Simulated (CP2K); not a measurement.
# C2H4Al2 (SMILES C=[C]1[AlH][AlH]1) at PM6, part 2 of 2

CP2K 2026.2. Earlier steps stand in the parts before.

### 3 The doublet cation at the same level

Contents of molecule.xyz:

```xyz
8

C     -0.497450     1.616110    -0.236090
C     -0.107960     0.352170    -0.040930
Al     1.576990    -0.886940     0.120900
Al    -0.810360    -1.604010     0.245220
H      0.199060     2.435460    -0.366370
H     -1.538180     1.914110    -0.276310
H      3.191740    -1.131390     0.141350
H     -2.013830    -2.695510     0.412220
```

Contents of cp2k_ase.py:

```python
import numpy as np
from ase.io import read
from ase.calculators.cp2k import CP2K

atoms = read("molecule.xyz")
atoms.set_cell([15.2, 15.1, 10.8])
atoms.center()
template = """
&FORCE_EVAL
  METHOD QUICKSTEP
  &DFT
    CHARGE 1
    MULTIPLICITY 2
    UKS T
    &QS
      METHOD PM6
      EPS_DEFAULT 1.0E-10
      &SE
        &COULOMB
          CUTOFF [angstrom] 50
          RC_RANGE [angstrom] 0
        &END COULOMB
        &EXCHANGE
          CUTOFF [angstrom] 50
          RC_RANGE [angstrom] 0
        &END EXCHANGE
      &END SE
    &END QS
    # isolated system
    &POISSON
      PERIODIC NONE
      POISSON_SOLVER ANALYTIC
    &END POISSON
    # self-consistent field
    &SCF
      SCF_GUESS ATOMIC
      EPS_SCF 1.0E-06
      MAX_SCF 40
      &OT
        MINIMIZER DIIS
        PRECONDITIONER FULL_ALL
      &END OT
      &OUTER_SCF
        EPS_SCF 1.0E-06
        MAX_SCF 5
      &END OUTER_SCF
    &END SCF
    # extra output
    &PRINT
      &MOMENTS
        PERIODIC F
        REFERENCE COM
        MAX_MOMENT 1
      &END MOMENTS
      &MO_CUBES
        NLUMO 3
        NHOMO -1
        WRITE_CUBE F
      &END MO_CUBES
      &HIRSHFELD OFF
      &END HIRSHFELD
    &END PRINT
  &END DFT
  &SUBSYS
  &END SUBSYS
&END FORCE_EVAL
"""
cp2k = CP2K(command="cp2k.psmp -s", label="molecule", inp=template, basis_set=None, basis_set_file=None, potential_file=None, pseudo_potential=None, xc=None, cutoff=None, max_scf=None, charge=None, uks=False,
            force_eval_method=None, print_level="LOW", poisson_solver=None, stress_tensor=False)
atoms.calc = cp2k
print("E / eV:", round(atoms.get_potential_energy(), 6))
forces = atoms.get_forces()
print(np.array2string(forces, precision=5, suppress_small=True))
print("largest force / (eV/A): %.4f" % np.linalg.norm(forces, axis=1).max())
```

Started as:

```bash
$ OMP_NUM_THREADS=1 python cp2k_ase.py
```

What it wrote:

```text
E / eV: -387.147085
[[ 0.85553 -2.78207  0.43094]
 [ 1.31208 -4.27474  0.54429]
 [-1.24452  2.93618 -0.4042 ]
 [-0.61743  3.12407 -0.43775]
 [ 0.09542  0.02955 -0.0022 ]
 [-0.09445 -0.02819  0.00818]
 [-1.56576  0.07276  0.00378]
 [ 1.25914  0.92244 -0.14303]]
largest force / (eV/A): 4.5046
```

molecule.out:

```text
CP2K| version string:                                       CP2K version 2026.2
 CP2K| Input file name                                              molecule.inp

 GLOBAL| Basis set file name                                           BASIS_SET
 GLOBAL| Potential file name                                           POTENTIAL
 GLOBAL| Coordinate file name                                      __STD_INPUT__
 GLOBAL| Method name                                                        CP2K
 GLOBAL| Project name                                                   molecule
 GLOBAL| Run type                                                   ENERGY_FORCE
 GLOBAL| FFT library                                                       FFTW3
 GLOBAL| Diagonalization library                                       ScaLAPACK
 GLOBAL| Global print level                                                  LOW
 GLOBAL| Total number of message passing processes                             1
 GLOBAL| Number of threads for this process                                    1
 GLOBAL| CPU model name                                                  UNKNOWN

 GENERATE|  Preliminary Number of Bonds generated:                             0
 GENERATE|  Achieved consistency in connectivity generation.

 *** WARNING in qs_kind_types.F:2264 :: Information provided in the input ***
 *** file regarding BASIS for KIND <C> will be ignored!                   ***

 *** WARNING in qs_kind_types.F:2264 :: Information provided in the input ***
 *** file regarding BASIS for KIND <Al> will be ignored!                  ***

 *** WARNING in qs_kind_types.F:2264 :: Information provided in the input ***
 *** file regarding BASIS for KIND <H> will be ignored!                   ***

                                   2008 - 2015

 SEMIEMPIRICAL|                             Coulomb Integral cutoff/taper values
 SEMIEMPIRICAL| Cutoff [a.u.]                                             94.486
 SEMIEMPIRICAL| Taper  [a.u.]                                             94.486
 SEMIEMPIRICAL| Range  [a.u.]                                              0.000

 SEMIEMPIRICAL|                            Exchange Integral cutoff/taper values
 SEMIEMPIRICAL| Cutoff [a.u.]                                             94.486
 SEMIEMPIRICAL| Taper  [a.u.]                                             94.486
 SEMIEMPIRICAL| Range  [a.u.]                                              0.000

 TOTAL NUMBERS AND MAXIMUM NUMBERS

  Total number of            - Atomic kinds:                                   3
                             - Atoms:                                          8
                             - Shell sets:                                    14
                             - Shells:                                        14
                             - Primitive Cartesian functions:                 84
                             - Cartesian basis functions:                     32
                             - Spherical basis functions:                     30

  Maximum angular momentum of the orbital basis functions:                     2

 SCF PARAMETERS         Density guess:                                    ATOMIC
                        --------------------------------------------------------
                        max_scf:                                              40
                        max_scf_history:                                       0
                        max_diis:                                              4
                        --------------------------------------------------------
                        eps_scf:                                        1.00E-06
                        eps_scf_history:                                0.00E+00
                        eps_diis:                                       0.00E+00
                        eps_eigval:                                     1.00E-05
                        --------------------------------------------------------
                        level_shift [a.u.]:                             0.000000
                        --------------------------------------------------------
                        Outer loop SCF in use
                        No variables optimised in outer loop
                        eps_scf                                         1.00E-06
                        max_scf                                                5
                        No outer loop optimization
                        step_size                                       5.00E-01

 Extrapolation method: initial_guess

 Spin 1

 Number of electrons:                                                          9
 Number of occupied orbitals:                                                  9
 Number of molecular orbitals:                                                 9

 Spin 2

 Number of electrons:                                                          8
 Number of occupied orbitals:                                                  8
 Number of molecular orbitals:                                                 8

 Number of orbital functions:                                                 30
 Number of independent orbital functions:                                     30

 SCF WAVEFUNCTION OPTIMIZATION

  ----------------------------------- OT ---------------------------------------
  Minimizer      : DIIS                : direct inversion
                                         in the iterative subspace
                                         using   7 DIIS vectors
                                         safer DIIS on
  Preconditioner : FULL_ALL            : diagonalization, state selective
  Precond_solver : DEFAULT
  stepsize       :    0.15000000                  energy_gap     :    0.08000000
  eps_taylor     :   0.10000E-15                  max_taylor     :             4
  ----------------------------------- OT ---------------------------------------

  Step     Update method      Time    Convergence         Total energy    Change
  ------------------------------------------------------------------------------
     1 OT DIIS     0.15E+00    0.0     0.13578129       -10.9101837085 -1.09E+01
     2 OT DIIS     0.15E+00    0.0     0.13307574       -12.2914165741 -1.38E+00
     3 OT DIIS     0.15E+00    0.0     0.10186122       -12.9685050276 -6.77E-01
     4 OT DIIS     0.15E+00    0.0     0.07384405       -13.6475820750 -6.79E-01
     5 OT DIIS     0.15E+00    0.0     0.08419490       -13.7894647008 -1.42E-01
     6 OT DIIS     0.15E+00    0.0     0.04962962       -14.0299465376 -2.40E-01
     7 OT DIIS     0.15E+00    0.0     0.03280069       -14.0952118935 -6.53E-02
     8 OT DIIS     0.15E+00    0.0     0.03049959       -14.1358145779 -4.06E-02
     9 OT DIIS     0.15E+00    0.0     0.02557569       -14.1760670703 -4.03E-02
    10 OT DIIS     0.15E+00    0.0     0.00837749       -14.2054500884 -2.94E-02
    11 OT DIIS     0.15E+00    0.0     0.00596324       -14.2126069362 -7.16E-03
    12 OT DIIS     0.15E+00    0.0     0.00442770       -14.2177166762 -5.11E-03
    13 OT DIIS     0.15E+00    0.0     0.00328839       -14.2203910885 -2.67E-03
    14 OT DIIS     0.15E+00    0.0     0.00256092       -14.2225176353 -2.13E-03
    15 OT DIIS     0.15E+00    0.0     0.00212093       -14.2237353927 -1.22E-03
    16 OT DIIS     0.15E+00    0.0     0.00179310       -14.2247576444 -1.02E-03
    17 OT DIIS     0.15E+00    0.0     0.00139388       -14.2257420482 -9.84E-04
    18 OT DIIS     0.15E+00    0.0     0.00117738       -14.2262123347 -4.70E-04
    19 OT DIIS     0.15E+00    0.0     0.00098010       -14.2265985056 -3.86E-04
    20 OT DIIS     0.15E+00    0.0     0.00078217       -14.2268704257 -2.72E-04
    21 OT DIIS     0.15E+00    0.0     0.00065422       -14.2270552816 -1.85E-04
    22 OT DIIS     0.15E+00    0.0     0.00050140       -14.2271998113 -1.45E-04
    23 OT DIIS     0.15E+00    0.0     0.00040167       -14.2272755145 -7.57E-05
    24 OT DIIS     0.15E+00    0.0     0.00032939       -14.2273164884 -4.10E-05
    25 OT DIIS     0.15E+00    0.0     0.00026925       -14.2273403539 -2.39E-05
    26 OT DIIS     0.15E+00    0.0     0.00023021       -14.2273534518 -1.31E-05
    27 OT DIIS     0.15E+00    0.0     0.00019271       -14.2273636823 -1.02E-05
    28 OT DIIS     0.15E+00    0.0     0.00016159       -14.2273710235 -7.34E-06
    29 OT DIIS     0.15E+00    0.0     0.00014146       -14.2273753953 -4.37E-06
    30 OT DIIS     0.15E+00    0.0     0.00012194       -14.2273796265 -4.23E-06
    31 OT DIIS     0.15E+00    0.0     0.00010832       -14.2273824066 -2.78E-06
    32 OT DIIS     0.15E+00    0.0     0.00009598       -14.2273849234 -2.52E-06
    33 OT DIIS     0.15E+00    0.0     0.00008603       -14.2273868761 -1.95E-06
    34 OT DIIS     0.15E+00    0.0     0.00007748       -14.2273884979 -1.62E-06
    35 OT DIIS     0.15E+00    0.0     0.00006757       -14.2273901152 -1.62E-06
    36 OT DIIS     0.15E+00    0.0     0.00005859       -14.2273912888 -1.17E-06
    37 OT DIIS     0.15E+00    0.0     0.00005075       -14.2273921818 -8.93E-07
    38 OT DIIS     0.15E+00    0.0     0.00004342       -14.2273927656 -5.84E-07
    39 OT DIIS     0.15E+00    0.0     0.00003751       -14.2273931507 -3.85E-07
    40 OT DIIS     0.15E+00    0.0     0.00003136       -14.2273934491 -2.98E-07

  Leaving inner SCF loop after reaching    40 steps.

  Core-core repulsion energy [eV]:                            737.84816932794797
  Core Hamiltonian energy [eV]:                              -603.08422044897236
  Two-electron integral energy [eV]:                        -1043.82202659978884
  Electronic energy [eV]:                                   -1124.99523374886689

  Total energy [eV]:                                         -387.14706442091887

  Atomic reference energy [eV]:                               402.26747463873284
  Heat of formation [kcal/mol]:                               348.68497069207768

  outer SCF iter =    1 RMS gradient =   0.31E-04 energy =        -14.2273934491

  ----------------------------------- OT ---------------------------------------
  Minimizer      : DIIS                : direct inversion
                                         in the iterative subspace
                                         using   7 DIIS vectors
                                         safer DIIS on
  Preconditioner : FULL_ALL            : diagonalization, state selective
  Precond_solver : DEFAULT
  stepsize       :    0.15000000                  energy_gap     :    0.08000000
  eps_taylor     :   0.10000E-15                  max_taylor     :             4
  ----------------------------------- OT ---------------------------------------

  Step     Update method      Time    Convergence         Total energy    Change
  ------------------------------------------------------------------------------
     1 OT DIIS     0.15E+00    0.1     0.00003690       -14.2273936107 -1.62E-07
     2 OT DIIS     0.15E+00    0.0     0.00003198       -14.2273937077 -9.70E-08
     3 OT DIIS     0.15E+00    0.0     0.00001743       -14.2273939892 -2.81E-07
     4 OT DIIS     0.15E+00    0.0     0.00000986       -14.2273941360 -1.47E-07
     5 OT DIIS     0.15E+00    0.0     0.00000561       -14.2273941907 -5.47E-08
     6 OT DIIS     0.15E+00    0.0     0.00000339       -14.2273942070 -1.64E-08
     7 OT DIIS     0.15E+00    0.0     0.00000265       -14.2273942114 -4.38E-09
     8 OT DIIS     0.15E+00    0.0     0.00000176       -14.2273942148 -3.38E-09
     9 OT DIIS     0.15E+00    0.0     0.00000109       -14.2273942167 -1.84E-09
    10 OT DIIS     0.15E+00    0.0     0.00000102       -14.2273942168 -1.74E-10
    11 OT DIIS     0.15E+00    0.0     0.00000065       -14.2273942176 -7.71E-10

  *** SCF run converged in    11 steps ***

  Core-core repulsion energy [eV]:                            737.84816932794797
  Core Hamiltonian energy [eV]:                              -603.08020816934811
  Two-electron integral energy [eV]:                        -1043.83009298426259
  Electronic energy [eV]:                                   -1124.99525466147929

  Total energy [eV]:                                         -387.14708533353149

  Atomic reference energy [eV]:                               402.26747463873284
  Heat of formation [kcal/mol]:                               348.68448843573663

  outer SCF iter =    2 RMS gradient =   0.65E-06 energy =        -14.2273942176
  outer SCF loop converged in   2 iterations or   51 steps

 SE_DIPOLE| Dipole type                                             non-periodic
 SE_DIPOLE| Moment [a.u.]          -0.38010548       1.23825692      -0.16712620
 SE_DIPOLE| Moment [Debye]         -0.96613168       3.14733487      -0.42479239
 SE_DIPOLE| Derivative [a.u.]       0.00000000       0.00000000       0.00000000

 *** WARNING in qs_scf_post_se.F:140 :: Printing of MO cube files not ***
 *** implemented for Semi-Empirical method.                           ***

 ENERGY| Total FORCE_EVAL ( QS ) energy [hartree]            -14.227394217854755

 -------------------------------------------------------------------------------
 -                                                                             -
 -                                T I M I N G                                  -
 -                                                                             -
 -------------------------------------------------------------------------------
 SUBROUTINE                       CALLS  ASD         SELF TIME        TOTAL TIME
                                MAXIMUM       AVERAGE  MAXIMUM  AVERAGE  MAXIMUM
 CP2K                                 1  1.0    0.092    0.092    1.287    1.287
 qs_forces                            1  2.0    0.000    0.000    1.177    1.177
 qs_energies                          1  3.0    0.000    0.000    1.170    1.170
 scf_env_do_scf                       1  4.0    0.000    0.000    1.164    1.164
 scf_env_do_scf_inner_loop           51  5.0    0.004    0.004    1.135    1.135
 qs_scf_new_mos                      51  6.0    0.000    0.000    1.035    1.035
 qs_scf_loop_do_ot                   51  7.0    0.000    0.000    1.034    1.034
 ot_scf_mini                         51  8.0    0.001    0.001    0.987    0.987
 dbcsr_multiply_generic            2192 11.3    0.058    0.058    0.906    0.906
 ot_mini                             51  9.0    0.001    0.001    0.688    0.688
 qs_ot_get_derivative               102 10.0    0.001    0.001    0.534    0.534
 make_m2s                          4384 12.3    0.027    0.027    0.367    0.367
 qs_ot_get_derivative_diag           78 11.0    0.002    0.002    0.331    0.331
 multiply_cannon                   2192 12.3    0.156    0.156    0.264    0.264
 qs_ot_get_p                        106  8.9    0.001    0.001    0.213    0.213
 -------------------------------------------------------------------------------

 -------------------------------------------------------------------------------
```

Wall time 2.6 s (1 thread of Arm Neoverse N1, shared host); peak memory 0.14 GiB.

### 4 Results

The summary covers parts 1 to 2.

Level: PM6.

| quantity | value |
| --- | --- |
| singlet C2H4Al2: total energy | -14.47271 Eh |
| singlet C2H4Al2: dipole moment | 1.23 D |
| singlet C2H4Al2: HOMO energy | -7.16 eV |
| singlet C2H4Al2: LUMO energy | -0.10 eV |
| singlet C2H4Al2: HOMO–LUMO gap | 7.07 eV |
| singlet C2H4Al2: heat of formation | 194.7 kcal/mol |
| doublet cation: total energy | -14.22739 Eh |
| doublet cation: heat of formation | 348.7 kcal/mol |
| vertical ionisation energy (to the doublet cation) | 6.675 eV |

What this shows: The vertical ionisation energy comes to 6.68 eV (154 kcal/mol).
